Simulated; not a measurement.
# SrPSeO6 (element-swapped structure): how the settings move a single-point run

How sensitive is a single-point run of SrPSeO6 (element-swapped structure) to its settings? A reference run comes first, then three runs with altered input.

Method: reference: DFT PBE, plane waves, PAW, scalar-relativistic, no spin polarisation.

## 1. The starting structure

Symmetry: P312, No. 149, trigonal system. Conventional cell: a = 4.905 Å, b = 4.905 Å, c = 5.232 Å, α = 90.00°, β = 90.00°, γ = 120.00°. Sr (site symmetry 32) has 6 O at 2.47 Å as nearest neighbours. O (site symmetry 1) is surrounded by 1 P at 1.81 Å and 1 Se at 1.84 Å and 1 O at 2.31 Å and 1 Sr at 2.47 Å. P (site symmetry 32) has 6 O at 1.81 Å as nearest neighbours. Around Se (site symmetry 32) lie 6 O at 1.84 Å.

Structure file:

```
CELL_PARAMETERS angstrom
2.45233 4.24756 0.00000
-2.45233 4.24756 0.00000
0.00000 0.00000 5.23218
ATOMIC_POSITIONS crystal
Sr 0.00000 0.00000 0.00000
O 0.38000 0.62500 0.31110
O 0.99500 0.38000 0.31110
O 0.62500 0.99500 0.31110
O 0.99500 0.62500 0.68890
O 0.62500 0.38000 0.68890
O 0.38000 0.99500 0.68890
P 0.66670 0.66660 0.50000
Se 0.33330 0.33340 0.50000
```

## 2. The reference run

Input file input.yaml:

```yaml
crystal:
  lattice:
    - [2.452328, 4.247556, 0.0]
    - [-2.452328, 4.247556, 0.0]
    - [0.0, 0.0, 5.232183]
  atoms:
    - { symbol: Sr, position: [0.0, 0.0, 0.0] }
    - { symbol: O, position: [0.38, 0.625, 0.3111] }
    - { symbol: O, position: [0.995, 0.38, 0.3111] }
    - { symbol: O, position: [0.625, 0.995, 0.3111] }
    - { symbol: O, position: [0.995, 0.625, 0.6889] }
    - { symbol: O, position: [0.625, 0.38, 0.6889] }
    - { symbol: O, position: [0.38, 0.995, 0.6889] }
    - { symbol: P, position: [0.6667, 0.6666, 0.5] }
    - { symbol: Se, position: [0.3333, 0.3334, 0.5] }
  symmetry: { tolerance: 0.0003 }
kpoints:
  mp_grid: { grid: [4, 4, 4], shift: [0, 0, 0] }
magnetization:
  spin_polarized: false
scf:
  occupations: { method: fermi_dirac }
hamiltonian:
  pseudopotentials: { kind: paw }
  xc: pbe
basis:
  ecutwfc: 420
output:
  forces: true
  stress: true
  eigenvalues: true
```

Run with:

```bash
> dft run input.yaml --threads 1 --pin off --max-ram 2560MiB --backend cpu --events-out ev --progress --plain --runs-dir out
```

The program printed, shortened:

```text
Warning: the atoms were moved onto the symmetric positions of the space group found under crystal.symmetry.tolerance 3.0e-4 (fractional; no operation is sought that the atoms, as they stand in a round, miss by more than twice it, and no atom is moved by as much as it), and the run uses [...]
Warning: RAYON_NUM_THREADS=1 ignored (pool sized by the plan → 1); use --threads N
[...]
Pseudopotentials: kind: paw
Pseudopotential: Sr, paw, valence charge 10, recommended cutoff 420 eV (normal), Sr.paw
Pseudopotential: O, paw, valence charge 6, recommended cutoff 420 eV (normal), O.paw
Pseudopotential: P, paw, valence charge 5, recommended cutoff 420 eV (normal), P.paw
Pseudopotential: Se, paw, valence charge 16, recommended cutoff 420 eV (normal), Se.paw
Functional definition: PBE
[...]
Crystal: 9 atoms, lattice volume = 109.001 Å³
Basis set: ecut = 420 eV, 2123 PW (Γ), exchange–correlation on 72×72×72 points (8 copies of the dense FFT grid, shifted against one another)
Bands: 43, of which v1, the nominal top of the filled ones, is band 34 counted from 1 (33 counted from 0)
Symmetry: 6 space group operations
Space group: P312 (ITA 149), of the structure as read, at distance tolerance 1.4e-3 Å
k-points: 13 of 64 (time reversal used)
[...]
SCF iter   1: F=—  HF=-13172.334764 eV  |F-HF|=—  |Δ(HF+E_count)|=         —  Δρ=6.75e-3  dr2=2.27e-2  ethr=1.77e-3  ⟨swp⟩=10.0  Hψ=3049  notcnv=0  defer=1
[...]
SCF iter   7: F=-13172.331896 eV  HF=-13172.331896 eV  |F-HF|=6.86e-9  |Δ(HF+E_count)|=   2.29e-8  Δρ=9.47e-6  dr2=6.14e-8  ethr=1.49e-10  ⟨swp⟩=11.4  Hψ=3175  notcnv=0
[...]
SCF converged after 7 iterations
Free energy (F): -13172.331896 eV
[...]
E sigma→0 (E₀):  -13172.277023 eV
Entropy (-TS):   -0.109747 eV (-12.194 meV/atom)
Fermi energy:    9.811181 eV
[...]
--- Forces (eV/Å), atoms counted from 1 ---
  atom   1  Sr    -0.00000000    -0.00000000     0.00000000
  atom   2  O      0.19025164     2.83934535    -0.61259952
  atom   3  O     -2.55407103    -1.25490992    -0.61259952
  atom   4  O      2.36381939    -1.58443543    -0.61259952
  atom   5  O     -2.36381939    -1.58443543     0.61259952
  atom   6  O     -0.19025164     2.83934535     0.61259952
  atom   7  O      2.55407103    -1.25490992     0.61259952
  atom   8  P     -0.00000000    -0.00000000     0.00000000
[...]
--- Stress (GPa, compression-positive) ---
        4.154699       0.000000      -0.000000
        0.000000       4.154699       0.000000
       -0.000000       0.000000      12.015456
  P = ⅓ Tr σ = 6.7750 GPa (67.750 kbar)
--- Band table (eV; the first three rows and the last of 13) ---
[...]
```

Wall time 5 s (1 thread, shared host); peak memory 0.35 GiB.

## 3. Changing settings: scf.algorithm density_mixing, xc lda, xc_grid 4

Changes to input.yaml since step 2:

```diff
@@ -22,7 +22,9 @@
   occupations: { method: fermi_dirac }
+  algorithm: density_mixing
 hamiltonian:
   pseudopotentials: { kind: paw }
-  xc: pbe
+  xc: lda
 basis:
   ecutwfc: 420
+  xc_grid: 4
 output:
```

Run with:

```bash
> dft run input.yaml --threads 1 --pin off --max-ram 2560MiB --backend cpu --events-out ev --progress --plain --runs-dir out
```

The program printed, shortened:

```text
Warning: the atoms were moved onto the symmetric positions of the space group found under crystal.symmetry.tolerance 3.0e-4 (fractional; no operation is sought that the atoms, as they stand in a round, miss by more than twice it, and no atom is moved by as much as it), and the run uses [...]
Warning: RAYON_NUM_THREADS=1 ignored (pool sized by the plan → 1); use --threads N
[...]
[... 5 set-up lines as earlier in the session ...]
Functional definition: SPW92
[...]
Crystal: 9 atoms, lattice volume = 109.001 Å³
Basis set: ecut = 420 eV, 2123 PW (Γ), exchange–correlation on 144×144×144 points (64 copies of the dense FFT grid, shifted against one another)
[...]
SCF iter   9: F=-12884.842300 eV  HF=-12884.842300 eV  |F-HF|=3.05e-9  |Δ(HF+E_count)|=   1.49e-8  Δρ=2.28e-6  dr2=6.10e-9  ethr=1.09e-10  ⟨swp⟩=3.2  Hψ=2085  notcnv=0
[...]
SCF converged after 9 iterations
Free energy (F): -12884.842300 eV
[...]
E sigma→0 (E₀):  -12884.785849 eV
Entropy (-TS):   -0.112902 eV (-12.545 meV/atom)
Fermi energy:    9.328058 eV
[...]
--- Forces (eV/Å), atoms counted from 1 ---
  atom   1  Sr    -0.00000000    -0.00000000     0.00000000
  atom   2  O      0.33397698     2.78190924    -0.23298121
  atom   3  O     -2.57619256    -1.10172207    -0.23298121
  atom   4  O      2.24221558    -1.68018717    -0.23298121
  atom   5  O     -2.24221558    -1.68018717     0.23298121
  atom   6  O     -0.33397698     2.78190924     0.23298121
  atom   7  O      2.57619256    -1.10172207     0.23298121
  atom   8  P      0.00000000    -0.00000000     0.00000000
[...]
--- Stress (GPa, compression-positive) ---
       -5.808159       0.000000       0.000000
        0.000000      -5.808159       0.000000
        0.000000       0.000000       2.969224
  P = ⅓ Tr σ = -2.8824 GPa (-28.824 kbar)
--- Band table (eV; the first three rows and the last of 13) ---
[...]
```

Wall time 6.4 s (1 thread, shared host); peak memory 0.37 GiB.

After a change of functional the difference of the totals has no physical meaning; the pressure goes from 6.8 to -2.9 GPa and the largest force goes from 2.91 to 2.81 eV/Å. The numerical grids changed too.

## 4. Variant: occupations.method tetrahedron_uncorrected

Changes to input.yaml since step 2:

```diff
@@ -21,3 +21,3 @@
 scf:
-  occupations: { method: fermi_dirac }
+  occupations: { method: tetrahedron_uncorrected }
 hamiltonian:
```

Run with:

```bash
> dft run input.yaml --threads 1 --pin off --max-ram 2560MiB --backend cpu --events-out ev --progress --plain --runs-dir out
```

The program printed, shortened:

```text
Warning: the atoms were moved onto the symmetric positions of the space group found under crystal.symmetry.tolerance 3.0e-4 (fractional; no operation is sought that the atoms, as they stand in a round, miss by more than twice it, and no atom is moved by as much as it), and the run uses [...]
Warning: RAYON_NUM_THREADS=1 ignored (pool sized by the plan → 1); use --threads N
band count auto-derived: 44 (N_el = 67.0; filled up to band 34; 43 by the electrons, moments and atoms)
[...]
[... 6 set-up lines as earlier in the session ...]
[...]
Crystal: 9 atoms, lattice volume = 109.001 Å³
[...]
SCF iter   1: F=—  HF=-13172.244685 eV  |F-HF|=—  |Δ(HF+E_count)|=         —  Δρ=6.88e-3  dr2=2.25e-2  ethr=1.77e-3  ⟨swp⟩=8.2  Hψ=3048  notcnv=0  defer=7
[...]
SCF iter   9: F=-13172.241945 eV  HF=-13172.241945 eV  |F-HF|=3.47e-8  |Δ(HF+E_count)|=   1.26e-7  Δρ=4.08e-6  dr2=6.40e-8  ethr=1.49e-10  ⟨swp⟩=9.4  Hψ=2497  notcnv=0
[...]
SCF converged after 9 iterations
Free energy (F): -13172.241945 eV
[...]
E sigma→0 (E₀):  -13172.241945 eV
Fermi energy:    9.832544 eV
[...]
--- Forces (eV/Å), atoms counted from 1 ---
  atom   1  Sr    -0.00000000    -0.00000000     0.00000000
  atom   2  O      0.23163967     2.81283234    -0.59081669
  atom   3  O     -2.55180410    -1.20581034    -0.59081669
  atom   4  O      2.32016443    -1.60702201    -0.59081669
  atom   5  O     -2.32016443    -1.60702201     0.59081669
  atom   6  O     -0.23163967     2.81283234     0.59081669
  atom   7  O      2.55180410    -1.20581034     0.59081669
  atom   8  P     -0.00000000    -0.00000000     0.00000000
[...]
--- Stress (GPa, compression-positive) ---
        4.274441       0.000000      -0.000000
        0.000000       4.274441       0.000000
       -0.000000       0.000000      11.906253
  P = ⅓ Tr σ = 6.8184 GPa (68.184 kbar)
--- Band table (eV; the first three rows and the last of 13) ---
[...]
```

Wall time 6 s (1 thread, shared host); peak memory 0.31 GiB.

Changing the smearing moves the energy by +3.9 meV/atom (σ→0 values), and the largest force goes from 2.91 to 2.88 eV/Å. Cost: 9 SCF cycles against 7.

## 5. Changed: chi_scale 0.0

Changes to input.yaml since step 2:

```diff
@@ -22,2 +22,3 @@
   occupations: { method: fermi_dirac }
+  initial_density: { chi_scale: 0.0 }
 hamiltonian:
@@ -31 +32,5 @@
   eigenvalues: true
+  write_density: true
+  write_potential: true
+  elf: true
+  volumetric_format: npy
```

Run with:

```bash
> dft run input.yaml --threads 1 --pin off --max-ram 2560MiB --backend cpu --events-out ev --progress --plain --runs-dir out
```

The program printed, shortened:

```text
Warning: the atoms were moved onto the symmetric positions of the space group found under crystal.symmetry.tolerance 3.0e-4 (fractional; no operation is sought that the atoms, as they stand in a round, miss by more than twice it, and no atom is moved by as much as it), and the run uses [...]
Warning: RAYON_NUM_THREADS=1 ignored (pool sized by the plan → 1); use --threads N
[...]
[... 6 set-up lines as earlier in the session ...]
[...]
Crystal: 9 atoms, lattice volume = 109.001 Å³
Basis set: ecut = 420 eV, 2123 PW (Γ), exchange–correlation on 72×72×72 points (8 copies of the dense FFT grid, shifted against one another)
[...]
SCF iter  11: F=-13172.331896 eV  HF=-13172.331896 eV  |F-HF|=1.72e-8  |Δ(HF+E_count)|=   9.27e-8  Δρ=3.55e-6  dr2=1.57e-8  ethr=1.49e-10  ⟨swp⟩=20.7  Hψ=5096  notcnv=0
[...]
SCF converged after 11 iterations
Free energy (F): -13172.331896 eV
[...]
E sigma→0 (E₀):  -13172.277022 eV
Entropy (-TS):   -0.109747 eV (-12.194 meV/atom)
Fermi energy:    9.811083 eV
[...]
--- Forces (eV/Å), atoms counted from 1 ---
  atom   1  Sr    -0.00000000    -0.00000000     0.00000000
  atom   2  O      0.19024081     2.83934274    -0.61249086
  atom   3  O     -2.55406335    -1.25491799    -0.61249086
  atom   4  O      2.36382254    -1.58442475    -0.61249086
  atom   5  O     -2.36382254    -1.58442475     0.61249086
  atom   6  O     -0.19024081     2.83934274     0.61249086
  atom   7  O      2.55406335    -1.25491799     0.61249086
  atom   8  P     -0.00000000    -0.00000000     0.00000000
[...]
--- Stress (GPa, compression-positive) ---
        4.154411       0.000000      -0.000000
        0.000000       4.154411       0.000000
       -0.000000       0.000000      12.015225
  P = ⅓ Tr σ = 6.7747 GPa (67.747 kbar)
--- Band table (eV; the first three rows and the last of 13) ---
[...]
```

Wall time 8.5 s (1 thread, shared host); peak memory 0.34 GiB.

The changed start doesn't alter the result here (within 0.5 meV/atom).

## 6. Comparison

```
                                               run     ending        energy change  pressure (GPa)  gap (eV)  force (eV/Å)  cycles   time
                                         reference  converged                    0             6.8      0.00          2.91       7    5 s
1: scf.algorithm density_mixing, xc lda, xc_grid 4  converged       not comparable            -2.9      0.00          2.81       9  6.4 s
     2: occupations.method tetrahedron_uncorrected  converged  +3.9 meV/atom (σ→0)             6.8      0.00          2.88       9    6 s
                                  3: chi_scale 0.0  converged         0.0 meV/atom             6.8      0.00          2.91      11  8.5 s
```

Times don't compare one to one where runs were asked for different outputs or read a saved state (see the inputs); cycles may leave out searches for a lower state.

Residual by cycle in the longest SCF loop of each run; runs are numbered as in the table. The quantity is the density residual dr2, in eV.

```
cycle  reference    run 1   run 2    run 3
    1     0.0227    0.232  0.0225     27.1
    2    0.00321   0.0506  0.0073     2.39
    3    0.00164   0.0268  8.6e-4    0.616
    4     6.1e-4   0.0104  3.4e-4   0.0281
    5     5.1e-5  0.00102  7.3e-5   0.0121
    6     1.7e-6   1.2e-4  1.8e-5  0.00172
    7     6.1e-8   2.0e-6  2.0e-6   1.2e-4
    8          -   7.3e-8  3.8e-7   2.8e-5
    9          -   6.1e-9  6.4e-8   4.1e-6
   10          -        -       -   2.5e-7
   11          -        -       -   1.6e-8
```

The pressure spans -2.9 to 6.8 GPa over the reference and the converged variants.

Caveats on the reference run: it is run without spin, though an odd electron count or open d shells could carry moments; its mesh is coarse for a cell with so small a gap or none; the cell is far from equilibrium (7 GPa, forces up to 2.9 eV/Å), so its values aren't those of the relaxed material; the structure is made up and not relaxed.
